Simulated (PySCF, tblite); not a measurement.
**C8H12O2: geometry, infrared bands and NMR shifts**

Aim: predict the infrared bands and NMR shifts of C8H12O2 (`O=C1CO[C@H](C2CCC2)C1`).

Computed with tblite 0.8.0 and PySCF 2.14.0, with density-fitted response routines of our own, on a single molecule in the gas phase. Atoms count from 0, in the outputs and in this text.

**1. Starting geometry**

22 atoms, charge 0, multiplicity 1; geometry from: force field or distance geometry start.

Bonds of the start (Å): O0–C1 1.24, C1–C2 1.50, C2–O3 1.46, O3–C4 1.44, C4–C5 1.52, C5–C6 1.55, C6–C7 1.54, C7–C8 1.55, C4–C9 1.52, C9–C1 1.48, C8–C5 1.55, C2–H10 1.08, C2–H11 1.09, C4–H12 1.10, C5–H13 1.10, C6–H14 1.10, C6–H15 1.11, C7–H16 1.10, C7–H17 1.10, C8–H18 1.09, C8–H19 1.09, C9–H20 1.08, C9–H21 1.10.

**2. Relaxing the molecule with GFN2-xTB**

Job settings and geometry (Å):

```
{"job": {"kind": "relax", "xc": "GFN2-xTB", "basis": "xTB"}, "charge": 0, "multiplicity": 1}
O      3.354000    -1.307400     0.533800
C      2.506100    -0.486700     0.148100
C      2.338500     0.877400     0.742600
O      1.297500     1.464100    -0.091600
C      0.565800     0.387200    -0.703900
C     -0.576900    -0.049100     0.202400
C     -1.710000     0.989600     0.415200
C     -2.686800    -0.197200     0.425500
C     -1.650400    -0.971000    -0.422900
C      1.557400    -0.730400    -0.961300
H      3.234100     1.477300     0.643400
H      1.977000     0.819500     1.774300
H      0.158800     0.767100    -1.648000
H     -0.205500    -0.450300     1.160800
H     -1.865800     1.686500    -0.416400
H     -1.663700     1.561500     1.360200
H     -3.657700    -0.019500    -0.054200
H     -2.860900    -0.640500     1.414200
H     -1.560800    -2.030700    -0.195900
H     -1.785600    -0.838500    -1.498300
H      1.121000    -1.722200    -0.928100
H      2.103300    -0.567500    -1.900800
```

Started as:

```
OMP_NUM_THREADS=1 python probes_run.py task.json out
```

The driver reads the jobs from task.json and runs them one after another.

Standard output:

```text
step      E/eV     max force
  0    -853.18632    4.385
  1    -853.26613    5.470
  2    -853.41659    0.774
  3    -853.44406    0.524
  4    -853.47566    0.173
  5    -853.47840    0.151
  6    -853.48279    0.114
  7    -853.48433    0.114
  8    -853.48640    0.110
  9    -853.48781    0.101
 10    -853.48922    0.088
 11    -853.49029    0.060
 12    -853.49145    0.088
 13    -853.49279    0.105
 14    -853.49438    0.112
 15    -853.49612    0.090
 16    -853.49801    0.087
 17    -853.49988    0.083
 18    -853.50154    0.087
 19    -853.50294    0.103
 20    -853.50429    0.096
 21    -853.50585    0.084
 22    -853.50757    0.080
 23    -853.50912    0.082
 24    -853.51043    0.075
 25    -853.51163    0.077
 26    -853.51258    0.060
 27    -853.51339    0.071
 28    -853.51426    0.067
 29    -853.51534    0.074
 30    -853.51662    0.088
 31    -853.51793    0.075
 32    -853.51911    0.064
 33    -853.52022    0.065
 34    -853.52121    0.065
 35    -853.52191    0.051
 36    -853.52234    0.039
 37    -853.52266    0.048
 38    -853.52300    0.065
 39    -853.52346    0.072
 40    -853.52407    0.052
 41    -853.52450    0.042
 42    -853.52491    0.047
 43    -853.52527    0.047
 44    -853.52569    0.044
 45    -853.52622    0.047
 46    -853.52683    0.058
 47    -853.52740    0.046
 48    -853.52785    0.044
 49    -853.52822    0.046
 50    -853.52856    0.061
 51    -853.52900    0.051
 52    -853.52960    0.050
 53    -853.52983    0.042
 54    -853.53009    0.029
 55    -853.53026    0.023
 56    -853.53038    0.023
 57    -853.53046    0.019
 58    -853.53052    0.016
 59    -853.53057    0.014
 60    -853.53060    0.014
 61    -853.53064    0.015
 62    -853.53068    0.018
 63    -853.53074    0.018
 64    -853.53081    0.020
 65    -853.53088    0.021
 66    -853.53095    0.017
 67    -853.53104    0.019
 68    -853.53113    0.022
 69    -853.53121    0.034
 70    -853.53129    0.022
 71    -853.53136    0.015
 72    -853.53143    0.014
 73    -853.53146    0.013
 74    -853.53150    0.012
 75    -853.53153    0.010
```

Along the way: (not every step is listed)

```csv
step,energy from step 0 (eV),largest force (eV/Å)
0,0.0000,4.3846
1,-0.0798,5.4700
2,-0.2303,0.7739
3,-0.2577,0.5239
4,-0.2893,0.1731
5,-0.2921,0.1510
6,-0.2965,0.1135
7,-0.2980,0.1139
8,-0.3001,0.1096
14,-0.3081,0.1116
20,-0.3180,0.0958
26,-0.3263,0.0597
32,-0.3328,0.0642
38,-0.3367,0.0650
44,-0.3394,0.0443
50,-0.3422,0.0613
56,-0.3441,0.0235
62,-0.3444,0.0184
68,-0.3448,0.0224
70,-0.3450,0.0221
71,-0.3450,0.0149
72,-0.3451,0.0144
73,-0.3451,0.0135
74,-0.3452,0.0116
75,-0.3452,0.0096
```

Close pairs (by a distance rule), those that changed most:

```csv
bond,before (Å),after (Å),change (Å)
C2–O3,1.457,1.406,-0.052
O0–C1,1.241,1.199,-0.043
C1–C9,1.480,1.512,+0.032
C1–C2,1.497,1.518,+0.021
C6–H15,1.106,1.087,-0.018
C4–C9,1.516,1.531,+0.015
O3–C4,1.439,1.425,-0.014
C5–C6,1.552,1.540,-0.012
```

The end geometry stands in the next job.

**3. Vibrational analysis with GFN2-xTB**

Job settings and geometry (Å):

```
{"job": {"kind": "ir", "xc": "GFN2-xTB", "basis": "xTB"}, "charge": 0, "multiplicity": 1}
O      3.497906    -1.188230     0.379946
C      2.604644    -0.456442     0.058064
C      2.342490     0.937989     0.598106
O      1.248851     1.459446    -0.114784
C      0.491198     0.378713    -0.651547
C     -0.578333    -0.106427     0.328798
C     -1.690795     0.910201     0.644120
C     -2.745200    -0.084569     0.134953
C     -1.628894    -1.060859    -0.268432
C      1.509282    -0.725783    -0.949313
H      3.207044     1.591618     0.453687
H      2.134365     0.877107     1.676439
H      0.008227     0.769605    -1.552482
H     -0.092033    -0.503801     1.222181
H     -1.611824     1.821547     0.056132
H     -1.779748     1.180546     1.693357
H     -3.356362     0.275454    -0.689481
H     -3.401006    -0.466597     0.913871
H     -1.680022    -2.039440     0.203823
H     -1.530085    -1.195653    -1.344134
H      1.102598    -1.729498    -0.845244
H      1.937288    -0.625543    -1.948911
```

Standard output:

```text
mode    cm-1     km/mol
  1     -17.9      0.11
  2      56.8      0.89
  3      64.7      3.79
  4     134.0      4.73
  5     190.9     11.72
  6     314.3      0.63
  7     340.2      1.90
  8     426.5     10.19
  9     445.7      1.05
 10     489.7     17.53
 11     613.6      1.08
 12     700.5      4.31
 13     750.8      7.73
 14     776.8      9.24
 15     800.1      0.89
 16     815.5      0.18
 17     858.5      3.55
 18     872.9      0.65
 19     950.6     18.66
 20     982.8     22.47
 21    1001.8      0.18
 22    1024.3     11.51
 23    1038.8      6.57
 24    1048.8      4.44
 25    1067.4      3.12
 26    1079.8      5.07
 27    1095.4      2.25
 28    1112.1      3.77
 29    1127.7    154.31
 30    1150.7     33.36
 31    1170.3      6.86
 32    1189.2      1.06
 33    1196.2      4.81
 34    1224.0     17.32
 35    1235.8      4.38
 36    1240.6      0.38
 37    1251.0      0.70
 38    1253.5      3.12
 39    1261.9      0.65
 40    1266.4      3.56
 41    1280.4      7.08
 42    1346.4      4.54
 43    1418.9     16.56
 44    1432.7     13.36
 45    1472.6      0.07
 46    1475.5      0.40
 47    1494.6      0.25
 48    1817.0    388.75
 49    2865.8     21.30
 50    2939.3     16.20
 51    2957.9     14.90
 52    2960.9     40.62
 53    2974.9      9.15
 54    2998.0      9.99
 55    3010.1      6.37
 56    3015.5     31.69
 57    3022.6     59.37
 58    3025.3      7.03
 59    3027.5     91.53
 60    3028.7     40.63
```

Which atoms move in the most intense modes:

```csv
cm⁻¹,km/mol,atoms
1128,154.3,"C1 32 %, H10 14 %, O3 13 %, C2 11 %"
1151,33.4,"H11 38 %, H10 25 %, C1 11 %"
1817,388.8,"C1 63 %, O0 36 %"
2961,40.6,H13 85 %
3016,31.7,"H18 66 %, H19 19 %"
3023,59.4,"H16 54 %, H17 20 %, H15 16 %"
3028,91.5,"H17 44 %, H15 27 %"
3029,40.6,"H14 63 %, H15 25 %"
```

**4. Shielding tensors: PBE0/pcSseg-1**

Same as in step 3 but for these lines:

```diff
@@ -1,2 +1,2 @@
-{"job": {"kind": "ir", "xc": "GFN2-xTB", "basis": "xTB"}, "charge": 0, "multiplicity": 1}
+{"job": {"kind": "nmr", "xc": "PBE0", "basis": "pcSseg-1"}, "charge": 0, "multiplicity": 1}
 O      3.497906    -1.188230     0.379946
```

Method: GIAO PBE0/pcSseg-1 NMR shielding, non-relativistic, gas phase.

Standard output:

```text
coarse grid: 18304 points
cycle   1  E = -461.6373858822  dE =  1.656e+00  |g| = 9.411e-01  |ddm| = 4.266e+00
cycle   2  E = -461.2118560348  dE =  4.255e-01  |g| = 1.777e+00  |ddm| = 2.357e+00
cycle   3  E = -461.8022926761  dE = -5.904e-01  |g| = 2.230e-01  |ddm| = 1.740e+00
cycle   4  E = -461.8118496049  dE = -9.557e-03  |g| = 8.798e-02  |ddm| = 2.467e-01
cycle   5  E = -461.8131641615  dE = -1.315e-03  |g| = 2.339e-02  |ddm| = 7.780e-02
cycle   6  E = -461.8132645392  dE = -1.004e-04  |g| = 7.161e-03  |ddm| = 2.297e-02
cycle   7  E = -461.8132741132  dE = -9.574e-06  |g| = 1.552e-03  |ddm| = 6.694e-03
final grid: 176544 points
cycle   8  E = -461.8974638373  dE = -2.736e-05  |g| = 1.805e-02  |ddm| = 4.066e-02
cycle   9  E = -461.8973338572  dE =  1.300e-04  |g| = 3.199e-02  |ddm| = 3.695e-02
cycle  10  E = -461.8975257172  dE = -1.919e-04  |g| = 3.648e-03  |ddm| = 2.470e-02
cycle  11  E = -461.8975283243  dE = -2.607e-06  |g| = 4.295e-04  |ddm| = 2.874e-03
cycle  12  E = -461.8975283519  dE = -2.764e-08  |g| = 2.113e-04  |ddm| = 5.805e-04
cycle  13  E = -461.8975283606  dE = -8.717e-09  |g| = 3.614e-05  |ddm| = 2.051e-04
cycle  14  E = -461.8975283609  dE = -2.435e-10  |g| = 1.299e-05  |ddm| = 4.427e-05
converged SCF energy = -461.8975283609

GIAO shielding tensors (ppm)
atom      isotropic    diamagn.    paramagn.     s11        s22        s33       span
  0 O     -318.546     393.294    -711.840   -941.024   -404.221    389.608   1330.632
  1 C      -35.040     253.710    -288.750   -105.580    -59.520     59.980    165.560
  2 C      114.148     247.597    -133.449     95.348    104.609    142.489     47.141
  3 O      289.135     398.246    -109.111    223.398    294.816    349.191    125.793
  4 C       98.813     246.060    -147.247     67.078     87.751    141.610     74.532
  5 C      150.914     247.485     -96.570    131.230    154.317    167.196     35.966
  6 C      162.047     248.118     -86.072    149.860    152.896    183.384     33.524
  7 C      171.455     253.201     -81.746    162.582    166.562    185.222     22.640
  8 C      164.156     249.951     -85.795    150.393    156.642    185.434     35.041
  9 C      144.496     252.572    -108.076    130.867    140.609    162.014     31.147
 10 H       27.608      27.091       0.517     23.457     26.164     33.202      9.746
 11 H       27.768      29.671      -1.903     23.411     26.721     33.171      9.760
 12 H       27.366      33.133      -5.767     24.689     27.093     30.315      5.626
 13 H       29.470      33.639      -4.169     25.651     30.787     31.972      6.320
 14 H       29.612      31.241      -1.629     25.951     28.917     33.968      8.017
 15 H       29.446      30.598      -1.152     25.798     27.384     35.156      9.358
 16 H       29.803      29.703       0.101     26.295     26.803     36.312     10.017
 17 H       29.698      29.597       0.101     26.398     26.840     35.855      9.457
 18 H       29.637      31.067      -1.431     25.665     27.762     35.482      9.817
 19 H       30.251      31.957      -1.706     26.601     29.672     34.480      7.879
 20 H       29.870      31.786      -1.916     25.518     31.140     32.952      7.434
 21 H       29.196      29.879      -0.684     25.113     27.041     35.433     10.319
```

It took 2.8 min on 1 thread of AMD EPYC, shared host; peak memory 1.1 GiB.

The references, computed at this level on geometries of the same kind, shield at (ppm): ¹H TMS 31.72, ¹³C TMS 186.9, ¹⁷O H2O 336.1. Their shielding less the atom's gives the shift. The references are single molecules in the gas phase, so shifts against H2O, NH3 or PH3 are not on the usual liquid scales.

```csv
atoms,environment,σ (ppm),δ (ppm),δ scaled to CDCl3
C1,ketone carbonyl carbon,-35.0,222.0,214.7
C4,sp3 CH bonded to O,98.8,88.1,84.1
C2,"sp3 CH2 bonded to O, α to a carbonyl",114.1,72.8,69.1
C9,sp3 CH2 α to a carbonyl,144.5,42.4,39.5
C5,sp3 CH in a ring,150.9,36.0,33.2
C6,sp3 CH2 in a ring,162.0,24.9,22.4
C8,sp3 CH2 in a ring,164.2,22.8,20.3
C7,sp3 CH2 in a ring,171.5,15.5,13.2
H12,hydrogen on an sp3 CH bonded to O,27.37,4.35,4.21
H10,"hydrogen on an sp3 CH2 bonded to O, α to a carbonyl",27.61,4.11,3.98
H11,"hydrogen on an sp3 CH2 bonded to O, α to a carbonyl",27.77,3.95,3.83
H21,hydrogen on an sp3 CH2 α to a carbonyl,29.20,2.52,2.48
H15,hydrogen on an sp3 CH2 in a ring,29.45,2.27,2.25
H13,hydrogen on an sp3 CH in a ring,29.47,2.25,2.22
H14,hydrogen on an sp3 CH2 in a ring,29.61,2.11,2.09
H18,hydrogen on an sp3 CH2 in a ring,29.64,2.08,2.07
H17,hydrogen on an sp3 CH2 in a ring,29.70,2.02,2.01
H16,hydrogen on an sp3 CH2 in a ring,29.80,1.91,1.91
H20,hydrogen on an sp3 CH2 α to a carbonyl,29.87,1.85,1.85
H19,hydrogen on an sp3 CH2 in a ring,30.25,1.47,1.49
O0,ketone oxygen,-318.5,654.6,–
O3,ether oxygen,289.1,46.9,–
```

The scaled column applies a straight-line fit of computed shieldings to shifts measured in CDCl3 (root-mean-square error 0.16 ppm for H, 1.9 ppm for C).

Charges from the same density, by scheme (e):

```csv
atoms,Mulliken,IAO,Hirshfeld,ESP fit
O0,-0.34,-0.40,-0.24,-0.52
C1,0.13,0.38,0.17,0.66
C2,0.10,-0.12,-0.01,-0.18
O3,-0.50,-0.41,-0.15,-0.38
C4,0.04,0.09,0.04,0.06
C5,-0.32,-0.13,-0.04,0.31
C6,-0.12,-0.27,-0.07,-0.17
C7,-0.22,-0.27,-0.07,-0.12
C8,-0.14,-0.27,-0.07,-0.15
C9,-0.16,-0.35,-0.09,-0.38
```

Mayer bond orders: O0–C1 2.04, C1–C2 0.95, C2–O3 0.94, O3–C4 0.90, C4–C5 0.92, C5–C6 1.01, C6–C7 1.05, C7–C8 1.06, C4–C9 1.02, C9–C1 0.97, C8–C5 1.00.

Ring of atoms C1, C2, O3, C4, C9: NICS(0) -0.6, NICS(1) -2.1, NICS(1)zz -5.0 ppm.

Ring of atoms C5, C6, C7, C8: NICS(0) 1.6, NICS(1) 0.3, NICS(1)zz 5.0 ppm.

The fields below are evaluated on a grid from the run's orbitals.

Frontier orbitals at PBE0/pcSseg-1, with the share of their density that lies nearest to each atom:

```csv
orbital,energy (eV),lies on
HOMO,-7.23,"O0 44 %; O3 16 %; C2, C9 about 9 % each"
LUMO,-0.74,C1 44 %; O0 28 %; H21 7 %
```

ELF in a plane through or near 6 of the atoms.

Values, 10 rows by 14 columns:
```
0.00 0.00 0.00 0.00 0.00 0.00 0.00 0.00 0.00 0.00 0.00 0.00 0.00 0.00
0.00 0.00 0.00 0.00 0.00 0.00 0.00 0.00 0.01 0.02 0.00 0.00 0.00 0.00
0.00 0.00 0.02 0.26 0.07 0.01 0.01 0.01 0.31 0.71 0.10 0.00 0.00 0.00
0.00 0.00 0.72 0.98 0.54 0.30 0.31 0.04 0.52 0.72 0.19 0.02 0.00 0.00
0.00 0.00 0.01 0.43 0.32 0.37 0.14 0.50 0.94 0.68 0.63 0.33 0.03 0.00
0.00 0.00 0.19 0.55 0.29 0.39 0.52 0.70 0.81 0.74 0.27 0.39 0.04 0.00
0.00 0.00 0.27 0.42 0.72 0.29 0.52 0.06 0.60 0.31 0.36 0.05 0.01 0.00
0.00 0.00 0.02 0.03 0.07 0.90 0.98 0.01 0.66 0.61 0.04 0.00 0.00 0.00
0.00 0.00 0.00 0.00 0.01 0.18 0.32 0.00 0.04 0.04 0.00 0.00 0.00 0.00
0.00 0.00 0.00 0.00 0.00 0.00 0.00 0.00 0.00 0.00 0.00 0.00 0.00 0.00
```
The map spans 12.1 Å across and 9.1 Å up, centred on the molecule. Atoms in the plane (x, y in Å): C2 (-2.4, 1.1), C5 (0.6, 0.1), C6 (1.7, 1.1), C7 (2.7, 0.1), C8 (1.7, -1.0), H20 (-1.1, -1.9).

On the surface of density 0.002 e/bohr³ the electrostatic potential runs from -1.55 V near O0 to 0.98 V near H21.

**5. Summary of results**

| quantity | value |
| --- | --- |
| strongest single infrared mode (GFN2-xTB) | 1817 cm⁻¹, 389 km/mol |
| zero-point energy (GFN2-xTB) | 116.1 kcal/mol |
| ¹³C shifts against TMS (PBE0/pcSseg-1) | 222.0, 88.1, 72.8, 42.4, 36.0, 24.9, 22.8, 15.5 ppm |
| ¹H shifts against TMS (PBE0/pcSseg-1) | 4.35, 4.11, 3.95, 2.52, 2.27, 2.25, 2.11, 2.08, 2.02, 1.91, 1.85, 1.47 ppm |
| ¹⁷O shifts against H2O (PBE0/pcSseg-1) | 654.6, 46.9 ppm |
| surface potential, least and greatest | -1.55 V and 0.98 V |

Relaxing lowered the energy by 0.345 eV in 75 steps; the bonded pair that moved most is C2–O3, from 1.457 to 1.406 Å. The lowest mode is slightly imaginary (18i cm⁻¹), a soft motion within the noise of the Hessian, so the minimum is not strictly shown. The strongest single mode, at 1817 cm⁻¹, moves mainly C1 and O0. GFN2-xTB is a fitted tight-binding method: band positions and strengths are rough. Its intensities can rank the bands wrongly. C1 (ketone carbonyl carbon) lies farthest downfield among carbon, at 222.0 ppm; the double bond to the heteroatom, with no lone-pair donor beside it, deshields it most. H12 (hydrogen on an sp3 CH bonded to O) lies farthest downfield among hydrogen, at 4.35 ppm; its carbon carries O, hence the downfield position. At PBE0/pcSseg-1: Shielding is most anisotropic at O0 (span 1331 ppm, paramagnetic term -712 ppm). At PBE0/pcSseg-1, counted by nearest atom on the grid, the HOMO lies on O0 44 %; O3 16 %, the LUMO on C1 44 %; O0 28 %.
